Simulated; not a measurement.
# ZnCd3Te4: the cost of one run

Program: an electronic-structure code. Level of theory: DFT PBE, scalar-relativistic, plane waves, PAW. These are calculated values, not measurements.

## Step 1: The system as given

The structure is cubic, space group P-43m (No. 215). The conventional cell has a = 6.082 Å, b = 6.082 Å, c = 6.082 Å, α = 90.00°, β = 90.00°, γ = 90.00°. Around Zn (site symmetry -43m) lie 4 Te at 2.63 Å. Cd (site symmetry -42m) is surrounded by 4 Te at 2.63 Å. Te (site symmetry 3m) is surrounded by 1 Zn at 2.63 Å and 3 Cd at 2.63 Å.

As a file:

```
Zn Cd Te
1.0
     6.08151    0.00000    0.00000
     0.00000    6.08151    0.00000
     0.00000    0.00000    6.08151
Zn Cd Te
1 3 4
Direct
  0.00000 0.00000 0.00000
  0.00000 0.50000 0.50000
  0.50000 0.00000 0.50000
  0.50000 0.50000 0.00000
  0.75000 0.75000 0.25000
  0.75000 0.25000 0.75000
  0.25000 0.75000 0.75000
  0.25000 0.25000 0.25000
```

The start is an ordering of an alloy on its end members' structure types: elements ordered on the sites of the CdTe type, Zn/Cd on Cd (P-43m, No. 215).

## Step 2: Probe: one point on a coarse mesh

input.yaml reads:

```yaml
crystal:
  lattice:
    - [6.08151487, 0.0, 0.0]
    - [0.0, 6.08151487, 0.0]
    - [0.0, 0.0, 6.08151487]
  atoms:
    - { symbol: Zn, position: [0.0, 0.0, 0.0] }
    - { symbol: Cd, position: [0.0, 0.5, 0.5] }
    - { symbol: Cd, position: [0.5, 0.0, 0.5] }
    - { symbol: Cd, position: [0.5, 0.5, 0.0] }
    - { symbol: Te, position: [0.75, 0.75, 0.25] }
    - { symbol: Te, position: [0.75, 0.25, 0.75] }
    - { symbol: Te, position: [0.25, 0.75, 0.75] }
    - { symbol: Te, position: [0.25, 0.25, 0.25] }
basis:
  ecutwfc: 420
kpoints:
  mp_grid: { grid: [4, 4, 4] }
hamiltonian:
  xc: pbe
scf:
  occupations: { method: gaussian, width: 0.1 }
  lower_state_search: "off"
output:
  forces: true
  stress: true
  eigenvalues: true
```

The run is started by

```sh
dft run input.yaml --threads 1 --pin off --max-ram 2560MiB --backend cpu --events-out ev --progress --plain --runs-dir out
```

**Question.** How long does this run take on 1 thread of Intel Xeon at 2.70GHz, shared host, and how much memory does it need?

About 19 s, with a peak of 0.53 GiB.
